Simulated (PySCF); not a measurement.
# One shape, several levels: C2H9AsB+ (SMILES B[C@@H](C)[As@H3+])

Aim: a comparison of 5 runs (HF/def2-SVP, B3LYP/6-31G*, M06-2X/aug-cc-pVDZ, CCSD(T)/STO-3G) of C2H9AsB+. 

The calculation is run with PySCF 2.14.0.

## Step 1: Starting point

The species is C2H9AsB+ (13 atoms), meant as a singlet with charge +1. SMILES: `B[C@@H](C)[As@H3+]`. The shape comes from GFN2-xTB, which is rough for such elements, and wasn't checked as a minimum.

Bond lengths: B1–C2 1.581 Å, C2–C3 1.531 Å, C2–As4 1.996 Å, B1–H5 1.172 Å, B1–H6 1.162 Å, C2–H7 1.106 Å, C3–H8 1.093 Å, C3–H9 1.087 Å, C3–H10 1.096 Å, As4–H11 1.470 Å, As4–H12 1.470 Å, As4–H13 1.474 Å. Some angles: B1–C2–C3 119.5°, B1–C2–As4 113.1°, C3–C2–As4 106.7°, B1–C2–H7 102.9°, C3–C2–H7 109.3°, As4–C2–H7 104.1°, C2–B1–H5 118.9°, C2–B1–H6 119.6°, C2–C3–H8 110.7°, C2–C3–H9 110.0°.

## Step 2: Energy and forces at HF/def2-SVP (run 1)

job.py

```python
# B[C@@H](C)[As@H3+]
from pyscf import gto, scf

mol = gto.M(
    atom=[
    ('B', (-0.958250, 1.426690, -0.492870)),
    ('C', (0.203600, 0.380580, -0.258060)),
    ('C', (1.007920, 0.425830, 1.043370)),
    ('As', (-0.382530, -1.511560, -0.504320)),
    ('H', (-1.825750, 1.152300, -1.231060)),
    ('H', (-0.909660, 2.465610, 0.026420)),
    ('H', (0.879860, 0.566500, -1.112840)),
    ('H', (0.372750, 0.183880, 1.899280)),
    ('H', (1.407730, 1.424770, 1.198800)),
    ('H', (1.848360, -0.277630, 1.021540)),
    ('H', (-1.094590, -1.825550, -1.751760)),
    ('H', (-1.286740, -1.945550, 0.570270)),
    ('H', (0.737300, -2.465870, -0.408770)),
],
    verbose=4,
    basis='def2-svp',
    charge=1,
    max_memory=1860,
    spin=0,
)

mf = scf.RHF(mol)
mf.conv_tol = 1e-10
mf.kernel()
if not mf.converged:
    mf = mf.newton().run(mf.mo_coeff, mf.mo_occ)

etot = mf.e_tot
print('Final energy', etot)
grad = mf.nuc_grad_method().kernel()
dip = mf.dip_moment()
pop, q = mf.mulliken_pop()
```

Started as:

```
$ OMP_NUM_THREADS=1 python job.py
```

Standard output:

```text
PySCF version 2.14.0

[... 69 lines left out ...]
converged SCF energy = -2339.2209628075
Final energy -2339.2209628074984
[... 12 lines left out ...]
WARN: System has nonzero charge 1; the dipole moment is origin-dependent.
[... 2 lines left out ...]
Dipole moment(X, Y, Z, Debye): -0.81465, -4.37368, -1.74559
[... 133 lines left out ...]
charge of   12H =      0.08388
```

It took 22 s on 1 thread of Intel Xeon at 2.70GHz, shared host; peak memory 0.31 GiB.

## Step 3: Energy and forces at B3LYP/6-31G(d) (spherical functions) (run 2)

run.py

```python
from pyscf import gto, dft

mol = gto.M(
    atom='''
B   -0.958250   1.426690  -0.492870
C    0.203600   0.380580  -0.258060
C    1.007920   0.425830   1.043370
As  -0.382530  -1.511560  -0.504320
H   -1.825750   1.152300  -1.231060
H   -0.909660   2.465610   0.026420
H    0.879860   0.566500  -1.112840
H    0.372750   0.183880   1.899280
H    1.407730   1.424770   1.198800
H    1.848360  -0.277630   1.021540
H   -1.094590  -1.825550  -1.751760
H   -1.286740  -1.945550   0.570270
H    0.737300  -2.465870  -0.408770
''',
    max_memory=1860,
    basis='6-31g*',
    charge=1,
    verbose=4,
)

ks = dft.RKS(mol, xc='b3lyp')
ks.grids.level = 5
ks.conv_tol = 1e-10
ks.kernel()
if not ks.converged:
    ks = ks.newton().run(ks.mo_coeff, ks.mo_occ)

e_tot = ks.e_tot
print(f'total energy: {e_tot:.8f} hartree')
grad = ks.nuc_grad_method().kernel()
ks.analyze()
```

Started as:

```
$ OMP_NUM_THREADS=1 python run.py
```

Standard output:

```text
PySCF version 2.14.0

[... 110 lines left out ...]
MO #7   energy= -10.3516970603629  occ= 2
[... 16 lines left out ...]
MO #24  energy= -0.61576823755793  occ= 2
[... 16 lines left out ...]
MO #41  energy= 0.0336035064776494 occ= 0
[... 16 lines left out ...]
MO #58  energy= 0.56703396398462   occ= 0
[... 16 lines left out ...]
MO #75  energy= 1.38275586494218   occ= 0
[... 16 lines left out ...]
MO #92  energy= 3.72035675628145   occ= 0
[... 109 lines left out ...]
WARN: System has nonzero charge 1; the dipole moment is origin-dependent.
Location of origin: [0. 0. 0.]

Dipole moment(X, Y, Z, Debye): -0.70525, -4.20683, -1.67283
```

Wall time 56 s (1 thread of Intel Xeon at 2.70GHz, shared host); peak memory 0.91 GiB.

## Step 4: Energy and gradient at B3LYP/6-31G(d) (Cartesian functions) (run 3)

calc.py

```python
from pyscf import gto, dft

molecule = gto.M(
    atom='''
B     -0.958250     1.426690    -0.492870
C      0.203600     0.380580    -0.258060
C      1.007920     0.425830     1.043370
As    -0.382530    -1.511560    -0.504320
H     -1.825750     1.152300    -1.231060
H     -0.909660     2.465610     0.026420
H      0.879860     0.566500    -1.112840
H      0.372750     0.183880     1.899280
H      1.407730     1.424770     1.198800
H      1.848360    -0.277630     1.021540
H     -1.094590    -1.825550    -1.751760
H     -1.286740    -1.945550     0.570270
H      0.737300    -2.465870    -0.408770
''',
    max_memory=1860,
    cart=True,
    charge=1,
    verbose=4,
    basis='6-31g*',
)

mf = dft.RKS(molecule)
mf.xc = 'b3lyp'
mf.conv_tol = 1e-10
mf.grids.level = 5
mf.kernel()
if not mf.converged:
    mf = mf.newton().run(mf.mo_coeff, mf.mo_occ)

e_tot = mf.e_tot
print(f'total energy: {e_tot:.8f} hartree')
grad = mf.nuc_grad_method().kernel()
mf.analyze()
```

Started as:

```
$ OMP_NUM_THREADS=1 python calc.py
```

Standard output:

```text
PySCF version 2.14.0

[... 112 lines left out ...]
MO #8   energy= -7.27640416778785  occ= 2
[... 17 lines left out ...]
MO #26  energy= -0.56491204911952  occ= 2
[... 17 lines left out ...]
MO #44  energy= 0.0893079129414586 occ= 0
[... 17 lines left out ...]
MO #62  energy= 0.691503411204756  occ= 0
[... 17 lines left out ...]
MO #80  energy= 1.6459990805529    occ= 0
[... 17 lines left out ...]
MO #98  energy= 88.8476058461864   occ= 0
[... 115 lines left out ...]
WARN: System has nonzero charge 1; the dipole moment is origin-dependent.
Location of origin: [0. 0. 0.]

Dipole moment(X, Y, Z, Debye): -0.70540, -4.19933, -1.66939
```

Wall time 60 s (1 thread of Intel Xeon at 2.70GHz, shared host); peak memory 0.97 GiB.

Run 4 isn't shown in full; the table further down has it.

## Step 5: The energy at CCSD(T)/STO-3G (run 5)

job.py

```python
# B[C@@H](C)[As@H3+]
from pyscf import gto, scf, cc

molecule = gto.M(
    atom='''
B       -0.958250       1.426690      -0.492870
C        0.203600       0.380580      -0.258060
C        1.007920       0.425830       1.043370
As      -0.382530      -1.511560      -0.504320
H       -1.825750       1.152300      -1.231060
H       -0.909660       2.465610       0.026420
H        0.879860       0.566500      -1.112840
H        0.372750       0.183880       1.899280
H        1.407730       1.424770       1.198800
H        1.848360      -0.277630       1.021540
H       -1.094590      -1.825550      -1.751760
H       -1.286740      -1.945550       0.570270
H        0.737300      -2.465870      -0.408770
''',
    charge=1,
    max_memory=1860,
    verbose=3,
    basis='sto-3g',
)

mf = scf.RHF(molecule)
mf.conv_tol = 1e-10
mf.kernel()
if not mf.converged:
    mf = mf.newton().run(mf.mo_coeff, mf.mo_occ)

mycc = cc.CCSD(mf, frozen=12)
mycc.kernel()
e_t = mycc.ccsd_t()
e_tot = mycc.e_tot + e_t
print('E(%s) = %.9f' % ('CCSD(T)', e_tot))
mf.analyze()
```

Started as:

```
$ OMP_NUM_THREADS=1 python job.py
```

Standard output:

```text
converged SCF energy = -2313.5228584315
[... 10 lines left out ...]
MO #7   energy= -11.2273128108295  occ= 2
[... 6 lines left out ...]
MO #14  energy= -1.51621634433302  occ= 2
[... 6 lines left out ...]
MO #21  energy= -0.831111007492647 occ= 2
[... 6 lines left out ...]
MO #28  energy= -0.613384085523743 occ= 2
[... 6 lines left out ...]
MO #35  energy= 0.427099652114178  occ= 0
[... 6 lines left out ...]
MO #42  energy= 0.672520711988671  occ= 0
[... 15 lines left out ...]
WARN: System has nonzero charge 1; the dipole moment is origin-dependent.
Location of origin: [0. 0. 0.]

Dipole moment(X, Y, Z, Debye): -1.06824, -5.10687, -2.03779
```

It took 1.9 s on 1 thread of Intel Xeon at 2.70GHz, shared host; peak memory 0.12 GiB.

## Step 6: Overview of the runs

```csv
run,level,integration grid,Cartesian functions,energy (Eh),HOMO energy (eV),LUMO energy (eV),HOMO–LUMO gap (eV),wall time
1,HF/def2-SVP,–,no,-2339.220963,-17.22,-2.40,14.82,22 s
2,B3LYP/6-31G* (spherical functions),5,no,-2341.788851,-13.72,-6.25,7.46,56 s
3,B3LYP/6-31G* (Cartesian functions),5,yes,-2341.796704,-13.72,-6.26,7.45,60 s
4,M06-2X/aug-cc-pVDZ,5,no,-2341.965773,-15.16,-5.34,9.82,4 min
5,CCSD(T)/STO-3G,–,no,-2313.764151,-16.36,1.52,17.88,1.9 s
```

## Step 7: Outcome

| quantity | value |
| --- | --- |
| run 5: total energy | -2313.76415 Eh |
| run 5: HOMO energy (Hartree–Fock orbitals) | -16.36 eV |
| run 5: LUMO energy (Hartree–Fock orbitals) | 1.52 eV |
| run 5: HOMO–LUMO gap (Hartree–Fock orbitals) | 17.88 eV |
| run 5: correlation energy (12 core orbitals frozen) | -241.3 mEh |
| run 5: (T) correction | -1.99 mEh |
| run 5: T1 diagnostic | 0.004 |

In words: Over runs 1, 2, 3, 4 the HOMO–LUMO gap runs from 7.45 eV (B3LYP/6-31G*) to 14.82 eV (HF/def2-SVP). The two ends differ in method and basis. Totals of different functionals can't be ranked against each other. In run 5 the basis is minimal, so the values are rough. All runs together took 6.4 min, the longest 4 min.
